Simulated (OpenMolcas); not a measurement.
# CH3ClF2Si (SMILES C[Si](F)(F)Cl), step by step

Aim: the energy (HF/ANO-RCC-MB), then the energy (CASSCF(2,2)/ANO-RCC-VDZP), then an energy scan (CASPT2(2,2)/ANO-RCC-VDZP), then the energy along one coordinate (SC-NEVPT2(2,2)/ANO-RCC-VDZP), then an energy scan (MC-PDFT[tPBE](2,2)/ANO-RCC-VDZP) of CH3ClF2Si. 

Program for the calculation: OpenMolcas 26.06.

### Step 1. The structure to begin with

CH3ClF2Si has 8 atoms, charge 0, and is taken as a singlet. SMILES: `C[Si](F)(F)Cl`. Geometry: relaxed at PBE0-D4/def2-TZVP.

Bond lengths: C1–Si2 1.832 Å, Si2–F3 1.582 Å, Si2–F4 1.582 Å, Si2–Cl5 2.029 Å, C1–H6 1.092 Å, C1–H7 1.092 Å, C1–H8 1.091 Å. Some angles: C1–Si2–F3 111.0°, C1–Si2–F4 111.0°, C1–Si2–Cl5 112.6°, F3–Si2–F4 106.6°, F3–Si2–Cl5 107.7°, F4–Si2–Cl5 107.8°, Si2–C1–H6 110.1°, Si2–C1–H7 110.4°, Si2–C1–H8 110.4°, H6–C1–H7 108.6°.

### Step 2. A single-point energy at HF/ANO-RCC-MB (DKH2) (run 1)

mol.xyz

```xyz
8

C     -0.808500    -0.299000     0.512200
Si     0.690600     0.151400    -0.439200
F      1.987000    -0.472300     0.219100
F      0.616200    -0.415600    -1.914200
Cl     0.963100     2.158500    -0.560900
H     -0.917100    -1.385400     0.549800
H     -0.740200     0.080400     1.533400
H     -1.698800     0.124800     0.044100
```

step1.inp

```
* CH3ClF2Si Hartree-Fock

&gateway
  coord = mol.xyz
  basis = ANO-RCC-MB
  group = NoSym

&seward

&scf
  prorbitals = 0

&localisation
  occupied
  freeze
  pipek-mezey

&localisation
  fileorb = $Project.LocOrb
  virtual
  pipek-mezey
```

Started as:

```bash
$ export MOLCAS_MEM=1860
$ pymolcas step1.inp > step1.log
```

The program printed:

```text
--- Start Module: gateway ---
[...]
--- Stop Module: gateway /rc=_RC_ALL_IS_WELL_ ---
[...]
      Basis functions           36
[...]
       Convergence after   9 Iterations
[...]
::    Total SCF energy                               -989.0505450823
[...]
      Total spin, S                                     0.0000000000
[...]
      Total electronic charge=   58.000000
      Total            charge=   -0.000000
[...]
      Dipole Moment (debye):
      Origin of the operator (angstrom)=    0.7707    0.5007   -0.4813
                   X= -2.3685E+00               Y= -1.0364E+00               Z=  1.4939E+00           Total=  2.9859E+00
      Quadrupole Moment (debye*angstrom):
[...]
--- Start Module: localisation ---
[...]
--- Stop Module: localisation /rc=_RC_ALL_IS_WELL_ ---
--- Start Module: localisation ---
[...]
--- Stop Module: localisation /rc=_RC_ALL_IS_WELL_ ---
[...]
```

Run time: 7.8 s. Hardware: 1 thread of Intel Xeon Platinum 8259CL at 2.50GHz (Skylake/Cascade Lake), shared host; peak memory 0.39 GiB.

### Step 3. The energy at CASSCF(2,2)/ANO-RCC-VDZP (DKH2, RICD fitting) (run 2)

mol.xyz is that of step 2.

step2.inp

```
* CH3ClF2Si CASSCF
>>> EXPORT MOLCAS_PRINT=2

&GATEWAY
 Coord=mol.xyz
 Basis=ANO-RCC-MB
 Group=NoSym

&SEWARD

&RASSCF
 FileOrb=$CurrDir/step1.LocOrb
 Alter=2
 1 23 29
 1 30 34
 Spin=1
 Nactel=2 0 0
 Inactive=28
 Ras2=2
 OrbListing=Nothing
>>> COPY $Project.RunFile RUNFIL1
>>> COPY $Project.RasOrb INPORB

&GATEWAY
 Coord=mol.xyz
 Basis=ANO-RCC-VDZP
 Group=NoSym
 RICD

&SEWARD
>>> COPY $Project.RunFile RUNFIL2

&EXPBAS

&RASSCF
 FileOrb=$Project.ExpOrb
 Spin=1
 Nactel=2 0 0
 Inactive=28
 Ras2=2
 OrbListing=Nothing
 OrbAppear=Compact
```

Started as:

```bash
$ export MOLCAS_MEM=1860
$ pymolcas step2.inp > step2.log
```

The program printed:

```text
--- Start Module: gateway ---
[...]
--- Stop Module: gateway /rc=_RC_ALL_IS_WELL_ ---
[...]
      Basis functions           36
[...]
      Number of active orbitals                  2
[...]
      Spin quantum number                      0.0
[...]
      Active orbitals                            2
[...]
      Number of CSFs                             3
[...]
      Number of root(s) required                 1
[...]
      Convergence after 10 iterations
[...]
      printout of CI-coefficients larger than  0.05 for root  1
      energy=    -989.064636
      conf/sym  11     Coeff  Weight
             1  20   0.99559 0.99120
             3  02  -0.09383 0.00880
      Natural orbitals and occupation numbers for root  1
      sym 1:   1.982393   0.017607
      ************************************************************************************************************************
      *                                                    Final results                                                     *
[...]
::    RASSCF root number  1 Total energy:   -989.06463570
[...]
      Basis functions           93
[...]
--- Start Module: expbas ---
[...]
--- Stop Module: expbas /rc=_RC_ALL_IS_WELL_ ---
--- Start Module: rasscf ---
[...]
      Convergence after 13 iterations
[...]
      Natural orbitals and occupation numbers for root  1
      sym 1:   1.983213   0.016787
      ************************************************************************************************************************
      *                                                    Final results                                                     *
[...]
::    RASSCF root number  1 Total energy:   -989.46264127
[...]
      Total electronic charge=   58.000000
      Total            charge=   -0.000000
[...]
      Dipole Moment (debye):
      Origin of the operator (angstrom)=    0.7707    0.5007   -0.4813
                   X= -2.2465E+00               Y= -1.6034E-01               Z=  1.4386E+00           Total=  2.6725E+00
      Quadrupole Moment (debye*angstrom):
[...]
--- Stop Module: rasscf /rc=_RC_ALL_IS_WELL_ ---
[...]
```

It took 18 s on 1 thread of Intel Xeon Platinum 8259CL at 2.50GHz (Skylake/Cascade Lake), shared host; peak memory 0.38 GiB.

### Step 4. The energy along one coordinate at CASPT2(2,2)/ANO-RCC-VDZP (DKH2, RICD fitting, ipea shift 0.25 Eh, pt2 variant SS) (run 3)

step3.input

```
>>> EXPORT MOLCAS_PRINT=2
>>> COPY $CurrDir/step2.RasOrb $Project.RasOrb
>>> ForEach K in (1, 2, 3, 4, 5, 6, 7, 8, 9)

&GATEWAY
  Coord
  $CurrDir/point$K.xyz
  Basis
  ANO-RCC-VDZP
  Group
  NoSym
  RICD

&SEWARD

&RASSCF
  FileOrb
  $Project.RasOrb
  Spin
  1
  Nactel
  2 0 0
  Inactive
  28
  Ras2
  2
  OrbListing
  Nothing
  OrbAppear
  Compact

&CASPT2
  Imaginary
  0.2
  Frozen
  13
>>> EndDo
```

Started as:

```bash
$ export MOLCAS_MEM=1860
$ pymolcas step3.input > step3.log
```

The program printed:

```text
[...]
      Basis functions           93
[...]
      Number of active orbitals                  2
[...]
      Spin quantum number                      0.0
[...]
      Active orbitals                            2
[...]
      Number of CSFs                             3
[...]
      Number of root(s) required                 1
[...]
      Convergence after 11 iterations
[...]
      Natural orbitals and occupation numbers for root  1
      sym 1:   1.988361   0.011639
      ************************************************************************************************************************
      *                                                    Final results                                                     *
[...]
::    RASSCF root number  1 Total energy:   -989.45153613
[...]
::    CASPT2 Root  1     Total energy:   -990.20576004
[...]
      Convergence after 10 iterations
[...]
      Natural orbitals and occupation numbers for root  1
      sym 1:   1.983238   0.016762
      ************************************************************************************************************************
      *                                                    Final results                                                     *
[...]
      Convergence after 10 iterations
[...]
      Natural orbitals and occupation numbers for root  1
      sym 1:   1.851135   0.148865
      ************************************************************************************************************************
      *                                                    Final results                                                     *
[...]
      Convergence after 10 iterations
[...]
      Natural orbitals and occupation numbers for root  1
      sym 1:   1.707572   0.292428
      ************************************************************************************************************************
      *                                                    Final results                                                     *
[...]
      Convergence after 10 iterations
[...]
      Natural orbitals and occupation numbers for root  1
      sym 1:   1.467475   0.532525
      ************************************************************************************************************************
      *                                                    Final results                                                     *
[...]
::    RASSCF root number  1 Total energy:   -989.30919074
[...]
::    CASPT2 Root  1     Total energy:   -990.04937671
[...]
      Convergence after  8 iterations
[...]
::    RASSCF root number  1 Total energy:   -989.29953193
[...]
::    CASPT2 Root  1     Total energy:   -990.03758537
[...]
```

Run time: 2.3 min. Hardware: 1 thread of Intel Xeon Platinum 8259CL at 2.50GHz (Skylake/Cascade Lake), shared host; peak memory 0.086 GiB.

The scan, from its lowest point:

| H6–C1 (Å) | energy (kJ/mol) |
| --- | --- |
| 0.983 | 26.9 |
| 1.092 | 0.0 |
| 1.202 | 13.9 |
| 1.366 | 70.5 |
| 1.584 | 165.6 |
| 1.857 | 275.1 |
| 2.185 | 370.2 |
| 2.622 | 437.5 |
| 3.277 | 468.5 |

### Step 5. The energy along one coordinate at SC-NEVPT2(2,2)/ANO-RCC-VDZP (DKH2, RICD fitting, pt2 variant SC-NEVPT2) (run 4)

step4.inp

```
* CH3ClF2Si NEVPT2
>>> EXPORT MOLCAS_PRINT=2
>>> COPY $CurrDir/step2.RasOrb $Project.RasOrb
>>> ForEach K in (1, 2, 3, 4, 5, 6, 7, 8, 9)

&gateway
 coord = $CurrDir/point$K.xyz
 basis = ANO-RCC-VDZP
 group = NoSym
 ricd

&seward

&rasscf
 fileorb = $Project.RasOrb
 spin = 1
 nactel = 2 0 0
 inactive = 28
 ras2 = 2
 orblisting = Nothing
 orbappear = Compact

&caspt2
 sc-nevpt2
 frozen = 13
>>> EndDo
```

Started as:

```bash
$ export MOLCAS_MEM=1860
$ pymolcas step4.inp > step4.log
```

The program printed:

```text
[...]
      Basis functions           93
[...]
      Number of active orbitals                  2
[...]
      Spin quantum number                      0.0
[...]
      Active orbitals                            2
[...]
      Number of CSFs                             3
[...]
      Number of root(s) required                 1
[...]
      Convergence after 11 iterations
[...]
      printout of CI-coefficients larger than  0.05 for root  1
      energy=    -989.451536
      conf/sym  11     Coeff  Weight
             1  20   0.99709 0.99418
             3  02  -0.07629 0.00582
      Natural orbitals and occupation numbers for root  1
      sym 1:   1.988361   0.011639
      ************************************************************************************************************************
      *                                                    Final results                                                     *
[...]
::    RASSCF root number  1 Total energy:   -989.45153613
[...]
      E2 (Variational):          -0.7510206805
[...]
::    SC-NEVPT2 Root  1     Total energy:   -990.20252288
[...]
      Convergence after 10 iterations
[...]
      Natural orbitals and occupation numbers for root  1
      sym 1:   1.983238   0.016762
      ************************************************************************************************************************
      *                                                    Final results                                                     *
[...]
      Convergence after 10 iterations
[...]
      Natural orbitals and occupation numbers for root  1
      sym 1:   1.851135   0.148865
      ************************************************************************************************************************
      *                                                    Final results                                                     *
[...]
      Convergence after 10 iterations
[...]
      Natural orbitals and occupation numbers for root  1
      sym 1:   1.707572   0.292428
      ************************************************************************************************************************
      *                                                    Final results                                                     *
[...]
      Convergence after 10 iterations
[...]
::    RASSCF root number  1 Total energy:   -989.30919074
[...]
::    SC-NEVPT2 Root  1     Total energy:   -990.04665816
[...]
      Convergence after  8 iterations
[...]
::    RASSCF root number  1 Total energy:   -989.29953193
[...]
      E2 (Variational):          -0.7356285994
[...]
      Reference weight:           0.81437
[...]
::    SC-NEVPT2 Root  1     Total energy:   -990.03516053
[...]
```

Run time: 2.1 min. Hardware: 1 thread of Intel Xeon Platinum 8259CL at 2.50GHz (Skylake/Cascade Lake), shared host; peak memory 0.086 GiB.

The scan, from its lowest point:

| H6–C1 (Å) | energy (kJ/mol) |
| --- | --- |
| 0.983 | 28.1 |
| 1.092 | 0.0 |
| 1.202 | 12.8 |
| 1.366 | 68.3 |
| 1.584 | 162.9 |
| 1.857 | 273.1 |
| 2.185 | 369.5 |
| 2.622 | 437.3 |
| 3.277 | 467.5 |

### Step 6. The energy along one coordinate at MC-PDFT[tPBE](2,2)/ANO-RCC-VDZP (DKH2, RICD fitting) (run 5)

step5.input

```
* CH3ClF2Si MC-PDFT
>>> COPY $CurrDir/step2.RasOrb $Project.RasOrb
>>> ForEach K in (1, 2, 3, 4, 5, 6, 7, 8, 9)
&GATEWAY
Coord = $CurrDir/point$K.xyz
Basis = ANO-RCC-VDZP
Group = NoSym
RICD
&SEWARD
&RASSCF
FileOrb = $Project.RasOrb
Spin = 1
Nactel = 2 0 0
Inactive = 28
Ras2 = 2
OrbListing = Nothing
OrbAppear = Compact
&MCPDFT
KSDFT = T:PBE
>>> EndDo
```

Started as:

```bash
$ export MOLCAS_MEM=1860
$ pymolcas step5.input > step5.log
```

The program printed:

```text
--- Start Module: gateway ---
[...]
      Basis functions           93
[...]
      Number of active orbitals                  2
[...]
      Spin quantum number                      0.0
[...]
      Active orbitals                            2
[...]
      Number of CSFs                             3
[...]
      Number of root(s) required                 1
[...]
      Convergence after 11 iterations
[...]
      printout of CI-coefficients larger than  0.05 for root  1
      energy=    -989.451536
      conf/sym  11     Coeff  Weight
             1  20   0.99709 0.99418
             3  02  -0.07629 0.00582
      Natural orbitals and occupation numbers for root  1
      sym 1:   1.988361   0.011639
      ************************************************************************************************************************
      *                                                    Final results                                                     *
[...]
::    RASSCF root number  1 Total energy:   -989.45153613
[...]
::    MCPDFT root number  1 Total energy:   -991.21037927
[...]
      Convergence after 10 iterations
[...]
      Natural orbitals and occupation numbers for root  1
      sym 1:   1.983238   0.016762
      ************************************************************************************************************************
      *                                                    Final results                                                     *
[...]
      Convergence after 10 iterations
[...]
      Natural orbitals and occupation numbers for root  1
      sym 1:   1.851135   0.148865
      ************************************************************************************************************************
      *                                                    Final results                                                     *
[...]
      Convergence after 10 iterations
[...]
      Natural orbitals and occupation numbers for root  1
      sym 1:   1.707572   0.292428
      ************************************************************************************************************************
      *                                                    Final results                                                     *
[...]
      Convergence after 10 iterations
[...]
::    RASSCF root number  1 Total energy:   -989.30919074
[...]
::    MCPDFT root number  1 Total energy:   -991.04503289
[...]
      Convergence after  8 iterations
[...]
::    RASSCF root number  1 Total energy:   -989.29953193
[...]
      Total electronic charge=   58.000000
      Total            charge=   -0.000000
[...]
::    MCPDFT root number  1 Total energy:   -991.03240083
[...]
```

Wall time 2.1 min (1 thread of Intel Xeon Platinum 8259CL at 2.50GHz (Skylake/Cascade Lake), shared host); peak memory 0.086 GiB.

The scan, from its lowest point:

| H6–C1 (Å) | energy (kJ/mol) |
| --- | --- |
| 0.983 | 26.9 |
| 1.092 | 0.0 |
| 1.202 | 13.5 |
| 1.366 | 69.9 |
| 1.584 | 166.0 |
| 1.857 | 280.2 |
| 2.185 | 384.4 |
| 2.622 | 461.0 |
| 3.277 | 494.2 |

### Step 7. Outcome

| quantity | value |
| --- | --- |
| run 1, HF/ANO-RCC-MB: total energy | -989.05055 Eh |
| run 1, HF/ANO-RCC-MB: dipole moment | 2.99 D |
| run 1, HF/ANO-RCC-MB: HOMO energy | -13.64 eV |
| run 1, HF/ANO-RCC-MB: LUMO energy | 4.48 eV |
| run 1, HF/ANO-RCC-MB: HOMO–LUMO gap | 18.12 eV |
| run 2, CASSCF(2,2)/ANO-RCC-VDZP: total energy | -989.46264 Eh |
| run 2, CASSCF(2,2)/ANO-RCC-VDZP: dipole moment (CASSCF density) | 2.67 D |
| run 3, CASPT2(2,2)/ANO-RCC-VDZP: lowest energy of the scan | -990.21602 Eh |
| run 4, SC-NEVPT2(2,2)/ANO-RCC-VDZP: lowest energy of the scan | -990.21322 Eh |
| run 5, MC-PDFT[tPBE](2,2)/ANO-RCC-VDZP: lowest energy of the scan | -991.22063 Eh |

**Reading.** Mulliken charges (run 2, CASSCF(2,2)/ANO-RCC-VDZP) run from -0.48 on F3 to +1.36 on Si2.
